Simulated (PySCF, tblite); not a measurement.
# C₅H₄F₂N₂: diradical character, part 2 of 4

tblite 0.8.0 and PySCF 2.14.0. Atoms count from 0.

### Step 7. Diradical character (C₅H₄F₂N₂ (triplet)): HF/def2-SVP, geometry of multiplicity 1

Job settings and geometry (Å):

```
{"job": {"kind": "bs", "xc": "HF", "basis": "def2-SVP", "rks": true, "grid": 1}, "charge": 0, "high_spin_multiplicity": 3}
F      2.340450     0.142701     1.240185
C      1.803937    -0.320513     0.091885
F      2.448005     0.282731    -0.929326
C      0.340482     0.011043     0.036285
C     -0.632748    -0.944476    -0.187108
C     -1.956573    -0.499206    -0.232373
N     -2.302880     0.772078    -0.072874
N     -1.376472     1.683807     0.141643
C     -0.099570     1.331595     0.196256
H      1.987201    -1.407766     0.029563
H     -0.386523    -2.000864    -0.323859
H     -2.784094    -1.193661    -0.405394
H      0.610208     2.143705     0.379762
```

Level: HF/def2-SVP high-spin, broken-symmetry and restricted single points, gas phase.

Output:

```text
high-spin state, multiplicity 3
final grid: 122720 points
cycle   1  E = -498.6615003023  dE =  2.462e+00  |g| = 6.249e-01  |ddm| = 2.952e+00
cycle   2  E = -498.8432245023  dE = -1.817e-01  |g| = 3.257e-01  |ddm| = 8.185e-01
cycle   3  E = -498.8869444287  dE = -4.372e-02  |g| = 8.512e-02  |ddm| = 3.244e-01
cycle   4  E = -498.8957228752  dE = -8.778e-03  |g| = 4.001e-02  |ddm| = 1.640e-01
cycle   5  E = -498.8981786770  dE = -2.456e-03  |g| = 2.194e-02  |ddm| = 8.299e-02
cycle   6  E = -498.8992564991  dE = -1.078e-03  |g| = 1.322e-02  |ddm| = 5.634e-02
cycle   7  E = -498.8996280911  dE = -3.716e-04  |g| = 6.526e-03  |ddm| = 3.540e-02
cycle   8  E = -498.8998053313  dE = -1.772e-04  |g| = 5.318e-03  |ddm| = 2.329e-02
cycle   9  E = -498.8998789174  dE = -7.359e-05  |g| = 5.030e-03  |ddm| = 9.899e-03
cycle  10  E = -498.8999642016  dE = -8.528e-05  |g| = 5.352e-03  |ddm| = 1.101e-02
cycle  11  E = -498.8997429356  dE =  2.213e-04  |g| = 4.671e-03  |ddm| = 3.119e-02
cycle  12  E = -498.8994672632  dE =  2.757e-04  |g| = 3.141e-03  |ddm| = 5.898e-02
cycle  13  E = -498.8993961863  dE =  7.108e-05  |g| = 2.173e-03  |ddm| = 3.737e-02
cycle  14  E = -498.8993958787  dE =  3.077e-07  |g| = 1.422e-03  |ddm| = 1.751e-02
cycle  15  E = -498.8993996798  dE = -3.801e-06  |g| = 8.932e-04  |ddm| = 1.519e-02
cycle  16  E = -498.8994030718  dE = -3.392e-06  |g| = 4.989e-04  |ddm| = 4.676e-03
cycle  17  E = -498.8994038776  dE = -8.059e-07  |g| = 3.729e-04  |ddm| = 3.744e-03
cycle  18  E = -498.8994043352  dE = -4.575e-07  |g| = 2.751e-04  |ddm| = 1.608e-03
cycle  19  E = -498.8994046805  dE = -3.453e-07  |g| = 2.649e-04  |ddm| = 1.383e-03
cycle  20  E = -498.8994050300  dE = -3.495e-07  |g| = 2.220e-04  |ddm| = 1.184e-03
cycle  21  E = -498.8994055645  dE = -5.345e-07  |g| = 1.953e-04  |ddm| = 2.137e-03
cycle  22  E = -498.8994061814  dE = -6.168e-07  |g| = 1.164e-04  |ddm| = 3.556e-03
cycle  23  E = -498.8994064222  dE = -2.408e-07  |g| = 6.782e-05  |ddm| = 2.626e-03
cycle  24  E = -498.8994064744  dE = -5.227e-08  |g| = 4.031e-05  |ddm| = 1.212e-03
cycle  25  E = -498.8994064871  dE = -1.267e-08  |g| = 2.665e-05  |ddm| = 6.809e-04
cycle  26  E = -498.8994064894  dE = -2.309e-09  |g| = 1.783e-05  |ddm| = 1.096e-04
converged SCF energy = -498.8994064894

broken-symmetry state, M_S = 0, start: spins of the second site flipped
final grid: 56632 points
cycle   1  E = -498.8697601872  dE = -1.678e-02  |g| = 5.156e-02  |ddm| = 2.178e-01
cycle   2  E = -498.8732309302  dE = -3.471e-03  |g| = 2.765e-02  |ddm| = 9.674e-02
cycle   3  E = -498.8751001476  dE = -1.869e-03  |g| = 1.368e-02  |ddm| = 8.852e-02
cycle   4  E = -498.8757449134  dE = -6.448e-04  |g| = 1.050e-02  |ddm| = 4.725e-02
cycle   5  E = -498.8762636846  dE = -5.188e-04  |g| = 1.002e-02  |ddm| = 4.263e-02
cycle   6  E = -498.8762926945  dE = -2.901e-05  |g| = 1.015e-02  |ddm| = 2.431e-03
cycle   7  E = -498.8758843757  dE =  4.083e-04  |g| = 7.355e-03  |ddm| = 5.311e-02
cycle   8  E = -498.8759919028  dE = -1.075e-04  |g| = 5.553e-03  |ddm| = 4.121e-02
cycle   9  E = -498.8761489440  dE = -1.570e-04  |g| = 5.860e-03  |ddm| = 2.069e-02
cycle  10  E = -498.8761181149  dE =  3.083e-05  |g| = 5.834e-03  |ddm| = 3.608e-03
cycle  11  E = -498.8759286687  dE =  1.894e-04  |g| = 4.884e-03  |ddm| = 2.435e-02
cycle  12  E = -498.8757405215  dE =  1.881e-04  |g| = 3.264e-03  |ddm| = 4.374e-02
cycle  13  E = -498.8756902116  dE =  5.031e-05  |g| = 1.504e-03  |ddm| = 3.682e-02
cycle  14  E = -498.8756943583  dE = -4.147e-06  |g| = 9.602e-04  |ddm| = 1.088e-02
cycle  15  E = -498.8756973127  dE = -2.954e-06  |g| = 7.345e-04  |ddm| = 5.889e-03
cycle  16  E = -498.8756991604  dE = -1.848e-06  |g| = 7.550e-04  |ddm| = 2.188e-03
cycle  17  E = -498.8756998061  dE = -6.457e-07  |g| = 7.973e-04  |ddm| = 8.849e-04
cycle  18  E = -498.8756987681  dE =  1.038e-06  |g| = 6.042e-04  |ddm| = 4.743e-03
cycle  19  E = -498.8756986939  dE =  7.421e-08  |g| = 5.401e-04  |ddm| = 1.776e-03
cycle  20  E = -498.8757001799  dE = -1.486e-06  |g| = 4.858e-04  |ddm| = 4.058e-03
cycle  21  E = -498.8757012816  dE = -1.102e-06  |g| = 4.335e-04  |ddm| = 2.743e-03
cycle  22  E = -498.8757017342  dE = -4.526e-07  |g| = 3.985e-04  |ddm| = 2.161e-03
cycle  23  E = -498.8757015006  dE =  2.336e-07  |g| = 3.181e-04  |ddm| = 2.052e-03
cycle  24  E = -498.8757010565  dE =  4.441e-07  |g| = 2.511e-04  |ddm| = 2.205e-03
cycle  25  E = -498.8757006275  dE =  4.290e-07  |g| = 1.768e-04  |ddm| = 2.159e-03
cycle  26  E = -498.8757005202  dE =  1.073e-07  |g| = 1.601e-04  |ddm| = 1.336e-03
cycle  27  E = -498.8757005362  dE = -1.598e-08  |g| = 1.660e-04  |ddm| = 2.427e-04
cycle  28  E = -498.8757004474  dE =  8.877e-08  |g| = 1.477e-04  |ddm| = 8.333e-04
cycle  29  E = -498.8757003744  dE =  7.298e-08  |g| = 1.360e-04  |ddm| = 8.517e-04
cycle  30  E = -498.8757003755  dE = -1.056e-09  |g| = 1.370e-04  |ddm| = 6.422e-05
cycle  31  E = -498.8757003903  dE = -1.487e-08  |g| = 1.339e-04  |ddm| = 2.310e-04
cycle  32  E = -498.8757003945  dE = -4.116e-09  |g| = 1.275e-04  |ddm| = 3.042e-04
cycle  33  E = -498.8757004250  dE = -3.053e-08  |g| = 1.136e-04  |ddm| = 1.010e-03
cycle  34  E = -498.8757004205  dE =  4.482e-09  |g| = 9.994e-05  |ddm| = 7.653e-04
converged SCF energy = -498.8757004205

<S^2> high spin = 2.1202, broken symmetry = 1.0909
E(HS) - E(BS) = -5202.88 cm-1
J_noodleman = 5202.88 cm-1
J_unprojected = 2601.44 cm-1
J_yamaguchi = 5054.86 cm-1

restricted closed-shell singlet
final grid: 56632 points
cycle   1  E = -498.9860126905  dE = -1.938e-02  |g| = 2.413e-01  |ddm| = 6.883e-01
cycle   2  E = -498.9913945667  dE = -5.382e-03  |g| = 1.999e-01  |ddm| = 4.238e-01
cycle   3  E = -499.0011047684  dE = -9.710e-03  |g| = 1.298e-02  |ddm| = 1.887e-01
cycle   4  E = -499.0012913890  dE = -1.866e-04  |g| = 6.148e-03  |ddm| = 3.922e-02
cycle   5  E = -499.0013274489  dE = -3.606e-05  |g| = 2.934e-03  |ddm| = 1.409e-02
cycle   6  E = -499.0013413601  dE = -1.391e-05  |g| = 1.221e-03  |ddm| = 1.071e-02
cycle   7  E = -499.0013431646  dE = -1.804e-06  |g| = 4.774e-04  |ddm| = 3.842e-03
cycle   8  E = -499.0013433964  dE = -2.319e-07  |g| = 1.468e-04  |ddm| = 1.502e-03
cycle   9  E = -499.0013434167  dE = -2.027e-08  |g| = 3.918e-05  |ddm| = 5.225e-04
cycle  10  E = -499.0013434175  dE = -8.184e-10  |g| = 1.425e-05  |ddm| = 7.772e-05
converged SCF energy = -499.0013434175
```

Run time: 19 s. Hardware: 1 thread of Arm Neoverse N1, shared host; peak memory 0.4 GiB.

J and the spin gap of this run are not to be taken as properties: a closed-shell solution lies below the broken-symmetry one.

In short:

```tsv
quantity	value
closed shell less high spin	-64.0 kcal/mol
```

### Step 8. Diradical character (C₅H₄F₂N₂ (triplet)): PBE/def2-SVP, geometry of multiplicity 1

Settings changed since step 7:

```diff
@@ -1,2 +1,2 @@
-{"job": {"kind": "bs", "xc": "HF", "basis": "def2-SVP", "rks": true, "grid": 1}, "charge": 0, "high_spin_multiplicity": 3}
+{"job": {"kind": "bs", "xc": "PBE", "basis": "def2-SVP", "rks": true, "grid": 1}, "charge": 0, "high_spin_multiplicity": 3}
 F      2.340450     0.142701     1.240185
```

Method: PBE/def2-SVP high-spin, broken-symmetry and restricted single points, gas phase.

Output:

```text
high-spin state, multiplicity 3
final grid: 56632 points
cycle   1  E = -501.0445166039  dE = -5.801e-02  |g| = 2.032e-01  |ddm| = 1.122e+00
cycle   2  E = -500.9959251416  dE =  4.859e-02  |g| = 3.951e-01  |ddm| = 6.013e-01
cycle   3  E = -501.0452638763  dE = -4.934e-02  |g| = 1.877e-01  |ddm| = 5.483e-01
cycle   4  E = -501.0628334249  dE = -1.757e-02  |g| = 3.393e-02  |ddm| = 2.693e-01
cycle   5  E = -501.0632400787  dE = -4.067e-04  |g| = 1.596e-02  |ddm| = 5.341e-02
cycle   6  E = -501.0633187362  dE = -7.866e-05  |g| = 1.110e-02  |ddm| = 3.475e-02
cycle   7  E = -501.0633879273  dE = -6.919e-05  |g| = 2.948e-03  |ddm| = 1.536e-02
cycle   8  E = -501.0633923010  dE = -4.374e-06  |g| = 1.232e-03  |ddm| = 4.279e-03
cycle   9  E = -501.0633933136  dE = -1.013e-06  |g| = 5.433e-04  |ddm| = 3.739e-03
cycle  10  E = -501.0633935413  dE = -2.277e-07  |g| = 1.955e-04  |ddm| = 1.365e-03
cycle  11  E = -501.0633935706  dE = -2.925e-08  |g| = 1.581e-04  |ddm| = 6.084e-04
cycle  12  E = -501.0633935867  dE = -1.612e-08  |g| = 8.786e-05  |ddm| = 4.198e-04
cycle  13  E = -501.0633935886  dE = -1.962e-09  |g| = 7.934e-05  |ddm| = 2.356e-04
converged SCF energy = -501.0633935886

broken-symmetry state, M_S = 0, start: spins of the second site flipped
final grid: 56632 points
cycle   1  E = -501.1239370617  dE = -7.077e-02  |g| = 2.318e-01  |ddm| = 1.387e+00
cycle   2  E = -500.9145796051  dE =  2.094e-01  |g| = 6.540e-01  |ddm| = 1.275e+00
cycle   3  E = -501.1547152085  dE = -2.401e-01  |g| = 3.935e-02  |ddm| = 8.984e-01
cycle   4  E = -501.1550515411  dE = -3.363e-04  |g| = 2.573e-02  |ddm| = 6.273e-02
cycle   5  E = -501.1552857639  dE = -2.342e-04  |g| = 1.011e-02  |ddm| = 3.177e-02
cycle   6  E = -501.1553221335  dE = -3.637e-05  |g| = 5.053e-03  |ddm| = 1.329e-02
cycle   7  E = -501.1553347806  dE = -1.265e-05  |g| = 1.118e-03  |ddm| = 6.063e-03
cycle   8  E = -501.1553354055  dE = -6.249e-07  |g| = 4.910e-04  |ddm| = 1.560e-03
cycle   9  E = -501.1553355143  dE = -1.088e-07  |g| = 1.973e-04  |ddm| = 6.436e-04
cycle  10  E = -501.1553355308  dE = -1.653e-08  |g| = 6.697e-05  |ddm| = 2.674e-04
cycle  11  E = -501.1553355330  dE = -2.168e-09  |g| = 3.049e-05  |ddm| = 1.235e-04
converged SCF energy = -501.1553355330

<S^2> high spin = 2.0080, broken symmetry = 0.0000
E(HS) - E(BS) = 20178.92 cm-1
J_noodleman = -20178.92 cm-1
J_unprojected = -10089.46 cm-1
J_yamaguchi = -10049.45 cm-1

restricted closed-shell singlet
final grid: 56632 points
cycle   1  E = -500.9518021133  dE =  1.756e-01  |g| = 8.531e-01  |ddm| = 1.749e+00
cycle   2  E = -499.5524746646  dE =  1.399e+00  |g| = 2.374e+00  |ddm| = 3.448e+00
cycle   3  E = -501.1493203995  dE = -1.597e+00  |g| = 1.411e-01  |ddm| = 2.351e+00
cycle   4  E = -501.1513959294  dE = -2.076e-03  |g| = 1.264e-01  |ddm| = 2.842e-01
cycle   5  E = -501.1552397332  dE = -3.844e-03  |g| = 1.859e-02  |ddm| = 1.318e-01
cycle   6  E = -501.1553040011  dE = -6.427e-05  |g| = 1.065e-02  |ddm| = 3.099e-02
cycle   7  E = -501.1553338268  dE = -2.983e-05  |g| = 2.682e-03  |ddm| = 1.302e-02
cycle   8  E = -501.1553351695  dE = -1.343e-06  |g| = 1.260e-03  |ddm| = 2.966e-03
cycle   9  E = -501.1553354914  dE = -3.219e-07  |g| = 3.934e-04  |ddm| = 1.256e-03
cycle  10  E = -501.1553355316  dE = -4.026e-08  |g| = 9.589e-05  |ddm| = 5.269e-04
cycle  11  E = -501.1553355334  dE = -1.764e-09  |g| = 2.916e-05  |ddm| = 1.116e-04
converged SCF energy = -501.1553355334
```

It took 54 s on 1 thread of Arm Neoverse N1, shared host; peak memory 0.5 GiB.

The broken-symmetry state collapsed to a closed shell, so its J has no meaning.

In short:

```tsv
quantity	value
closed shell less high spin	-57.7 kcal/mol
```

### Step 9. Diradical character (C₅H₄F₂N₂ (triplet)): r2SCAN/def2-SVP, geometry of multiplicity 1

Settings changed since step 8:

```diff
@@ -1,2 +1,2 @@
-{"job": {"kind": "bs", "xc": "PBE", "basis": "def2-SVP", "rks": true, "grid": 1}, "charge": 0, "high_spin_multiplicity": 3}
+{"job": {"kind": "bs", "xc": "r2SCAN", "basis": "def2-SVP", "rks": true, "grid": 2}, "charge": 0, "high_spin_multiplicity": 3}
 F      2.340450     0.142701     1.240185
```

With the program's defaults for keys left out, this is: r2SCAN/def2-SVP high-spin, broken-symmetry and restricted single points, gas phase.

Output:

```text
high-spin state, multiplicity 3
final grid: 122720 points
cycle   1  E = -501.3433879121  dE = -4.425e-02  |g| = 1.291e-01  |ddm| = 8.016e-01
cycle   2  E = -501.3315244306  dE =  1.186e-02  |g| = 2.141e-01  |ddm| = 3.393e-01
cycle   3  E = -501.3471565246  dE = -1.563e-02  |g| = 9.398e-02  |ddm| = 2.737e-01
cycle   4  E = -501.3514576009  dE = -4.301e-03  |g| = 1.869e-02  |ddm| = 1.188e-01
cycle   5  E = -501.3516136394  dE = -1.560e-04  |g| = 9.244e-03  |ddm| = 2.539e-02
cycle   6  E = -501.3516306057  dE = -1.697e-05  |g| = 9.071e-03  |ddm| = 2.557e-02
cycle   7  E = -501.3516800078  dE = -4.940e-05  |g| = 2.314e-03  |ddm| = 1.283e-02
cycle   8  E = -501.3516844351  dE = -4.427e-06  |g| = 9.022e-04  |ddm| = 5.212e-03
cycle   9  E = -501.3516858779  dE = -1.443e-06  |g| = 7.311e-04  |ddm| = 4.596e-03
cycle  10  E = -501.3516866581  dE = -7.802e-07  |g| = 3.838e-04  |ddm| = 2.595e-03
cycle  11  E = -501.3516872837  dE = -6.256e-07  |g| = 3.102e-04  |ddm| = 4.259e-03
cycle  12  E = -501.3516873496  dE = -6.594e-08  |g| = 2.759e-04  |ddm| = 7.878e-04
cycle  13  E = -501.3516874251  dE = -7.550e-08  |g| = 1.895e-04  |ddm| = 1.434e-03
cycle  14  E = -501.3516874573  dE = -3.218e-08  |g| = 6.778e-05  |ddm| = 6.075e-04
cycle  15  E = -501.3516874585  dE = -1.180e-09  |g| = 6.054e-05  |ddm| = 1.225e-04
converged SCF energy = -501.3516874585

broken-symmetry state, M_S = 0, start: spins of the second site flipped
final grid: 122720 points
cycle   1  E = -501.4120627329  dE = -7.613e-02  |g| = 2.293e-01  |ddm| = 1.398e+00
cycle   2  E = -501.2483087204  dE =  1.638e-01  |g| = 5.866e-01  |ddm| = 1.116e+00
cycle   3  E = -501.4435090241  dE = -1.952e-01  |g| = 3.253e-02  |ddm| = 7.653e-01
cycle   4  E = -501.4437876397  dE = -2.786e-04  |g| = 2.121e-02  |ddm| = 5.396e-02
cycle   5  E = -501.4439438681  dE = -1.562e-04  |g| = 9.932e-03  |ddm| = 2.825e-02
cycle   6  E = -501.4439834689  dE = -3.960e-05  |g| = 4.690e-03  |ddm| = 1.355e-02
cycle   7  E = -501.4439947639  dE = -1.129e-05  |g| = 1.663e-03  |ddm| = 6.437e-03
cycle   8  E = -501.4439966134  dE = -1.850e-06  |g| = 5.781e-04  |ddm| = 2.478e-03
cycle   9  E = -501.4439968268  dE = -2.134e-07  |g| = 2.528e-04  |ddm| = 9.102e-04
cycle  10  E = -501.4439968601  dE = -3.325e-08  |g| = 1.456e-04  |ddm| = 4.056e-04
cycle  11  E = -501.4439968720  dE = -1.192e-08  |g| = 4.914e-05  |ddm| = 2.248e-04
cycle  12  E = -501.4439968726  dE = -5.758e-10  |g| = 3.960e-05  |ddm| = 8.741e-05
converged SCF energy = -501.4439968726

<S^2> high spin = 2.0208, broken symmetry = 0.0000
E(HS) - E(BS) = 20259.57 cm-1
J_noodleman = -20259.57 cm-1
J_unprojected = -10129.79 cm-1
J_yamaguchi = -10025.37 cm-1

restricted closed-shell singlet
final grid: 122720 points
cycle   1  E = -501.2892529777  dE =  1.282e-01  |g| = 7.409e-01  |ddm| = 1.520e+00
cycle   2  E = -500.3847373014  dE =  9.045e-01  |g| = 1.936e+00  |ddm| = 2.819e+00
cycle   3  E = -501.4414467993  dE = -1.057e+00  |g| = 9.301e-02  |ddm| = 1.901e+00
cycle   4  E = -501.4421329323  dE = -6.861e-04  |g| = 8.800e-02  |ddm| = 1.913e-01
cycle   5  E = -501.4439713951  dE = -1.838e-03  |g| = 1.065e-02  |ddm| = 8.646e-02
cycle   6  E = -501.4439882683  dE = -1.687e-05  |g| = 6.023e-03  |ddm| = 1.514e-02
cycle   7  E = -501.4439963931  dE = -8.125e-06  |g| = 1.377e-03  |ddm| = 6.712e-03
cycle   8  E = -501.4439968103  dE = -4.172e-07  |g| = 5.156e-04  |ddm| = 1.644e-03
cycle   9  E = -501.4439968652  dE = -5.489e-08  |g| = 1.699e-04  |ddm| = 6.063e-04
cycle  10  E = -501.4439968729  dE = -7.727e-09  |g| = 4.732e-05  |ddm| = 2.440e-04
converged SCF energy = -501.4439968729
```

Wall time 2.2 min (1 thread of Arm Neoverse N1, shared host); peak memory 0.56 GiB.

The broken-symmetry state collapsed to a closed shell, so its J has no meaning.

In short:

```tsv
quantity	value
closed shell less high spin	-57.9 kcal/mol
```

### Step 10. Diradical character (C5H4F2N2 (triplet)): PBE/def2-SVP, grid 1, geometry of multiplicity 1

Settings changed since step 9:

```diff
@@ -1,2 +1,2 @@
-{"job": {"kind": "bs", "xc": "r2SCAN", "basis": "def2-SVP", "rks": true, "grid": 2}, "charge": 0, "high_spin_multiplicity": 3}
+{"job": {"kind": "bs", "xc": "PBE", "basis": "def2-SVP", "rks": true, "grid": 1}, "charge": 0, "high_spin_multiplicity": 3}
 F      2.340450     0.142701     1.240185
```

Level: PBE/def2-SVP high-spin, broken-symmetry and restricted single points, gas phase.

Output:

```text
high-spin state, multiplicity 3
final grid: 56632 points
cycle   1  E = -500.9486705850  dE =  1.444e+00  |g| = 5.439e-01  |ddm| = 3.140e+00
cycle   2  E = -499.9255595550  dE =  1.023e+00  |g| = 1.459e+00  |ddm| = 1.917e+00
cycle   3  E = -500.8963885981  dE = -9.708e-01  |g| = 5.234e-01  |ddm| = 2.006e+00
cycle   4  E = -501.0572399131  dE = -1.609e-01  |g| = 1.094e-01  |ddm| = 7.634e-01
cycle   5  E = -501.0584292892  dE = -1.189e-03  |g| = 9.724e-02  |ddm| = 2.135e-01
cycle   6  E = -501.0631348869  dE = -4.706e-03  |g| = 2.272e-02  |ddm| = 1.204e-01
cycle   7  E = -501.0632479940  dE = -1.131e-04  |g| = 1.632e-02  |ddm| = 5.417e-02
cycle   8  E = -501.0633297692  dE = -8.178e-05  |g| = 1.124e-02  |ddm| = 3.466e-02
cycle   9  E = -501.0633852611  dE = -5.549e-05  |g| = 4.053e-03  |ddm| = 1.786e-02
cycle  10  E = -501.0633932215  dE = -7.960e-06  |g| = 7.768e-04  |ddm| = 4.359e-03
cycle  11  E = -501.0633934873  dE = -2.658e-07  |g| = 4.116e-04  |ddm| = 1.165e-03
cycle  12  E = -501.0633935577  dE = -7.046e-08  |g| = 2.445e-04  |ddm| = 9.727e-04
cycle  13  E = -501.0633935879  dE = -3.020e-08  |g| = 7.153e-05  |ddm| = 3.327e-04
cycle  14  E = -501.0633935915  dE = -3.555e-09  |g| = 3.873e-05  |ddm| = 2.109e-04
converged SCF energy = -501.0633935915

broken-symmetry state, M_S = 0, start: spins of the second site flipped
final grid: 56632 points
cycle   1  E = -501.1239404672  dE = -7.077e-02  |g| = 2.318e-01  |ddm| = 1.387e+00
cycle   2  E = -500.9146147239  dE =  2.093e-01  |g| = 6.539e-01  |ddm| = 1.275e+00
cycle   3  E = -501.1547160311  dE = -2.401e-01  |g| = 3.934e-02  |ddm| = 8.982e-01
cycle   4  E = -501.1550525437  dE = -3.365e-04  |g| = 2.569e-02  |ddm| = 6.270e-02
cycle   5  E = -501.1552860069  dE = -2.335e-04  |g| = 1.009e-02  |ddm| = 3.171e-02
cycle   6  E = -501.1553222651  dE = -3.626e-05  |g| = 5.030e-03  |ddm| = 1.324e-02
cycle   7  E = -501.1553347878  dE = -1.252e-05  |g| = 1.117e-03  |ddm| = 6.040e-03
cycle   8  E = -501.1553354086  dE = -6.209e-07  |g| = 4.878e-04  |ddm| = 1.543e-03
cycle   9  E = -501.1553355150  dE = -1.064e-07  |g| = 1.952e-04  |ddm| = 6.298e-04
cycle  10  E = -501.1553355310  dE = -1.597e-08  |g| = 6.560e-05  |ddm| = 2.596e-04
cycle  11  E = -501.1553355330  dE = -2.002e-09  |g| = 3.010e-05  |ddm| = 1.173e-04
converged SCF energy = -501.1553355330

<S^2> high spin = 2.0080, broken symmetry = 0.0000
E(HS) - E(BS) = 20178.92 cm-1
J_noodleman = -20178.92 cm-1
J_unprojected = -10089.46 cm-1
J_yamaguchi = -10049.43 cm-1

restricted closed-shell singlet
final grid: 56632 points
cycle   1  E = -500.9517836327  dE =  1.756e-01  |g| = 8.532e-01  |ddm| = 1.749e+00
cycle   2  E = -499.5523099312  dE =  1.399e+00  |g| = 2.374e+00  |ddm| = 3.448e+00
cycle   3  E = -501.1493146872  dE = -1.597e+00  |g| = 1.412e-01  |ddm| = 2.351e+00
cycle   4  E = -501.1513812410  dE = -2.067e-03  |g| = 1.266e-01  |ddm| = 2.845e-01
cycle   5  E = -501.1552387100  dE = -3.857e-03  |g| = 1.868e-02  |ddm| = 1.321e-01
cycle   6  E = -501.1553038623  dE = -6.515e-05  |g| = 1.068e-02  |ddm| = 3.112e-02
cycle   7  E = -501.1553338239  dE = -2.996e-05  |g| = 2.687e-03  |ddm| = 1.304e-02
cycle   8  E = -501.1553351696  dE = -1.346e-06  |g| = 1.260e-03  |ddm| = 2.965e-03
cycle   9  E = -501.1553354914  dE = -3.218e-07  |g| = 3.934e-04  |ddm| = 1.256e-03
cycle  10  E = -501.1553355316  dE = -4.027e-08  |g| = 9.593e-05  |ddm| = 5.272e-04
cycle  11  E = -501.1553355334  dE = -1.765e-09  |g| = 2.913e-05  |ddm| = 1.116e-04
converged SCF energy = -501.1553355334
```

It took 56 s on 1 thread of Arm Neoverse N1, shared host; peak memory 0.56 GiB.

The broken-symmetry state collapsed to a closed shell, so its J has no meaning.

From this job:

```tsv
quantity	value
closed shell less high spin	-57.7 kcal/mol
```

[end of part 2 of 4]
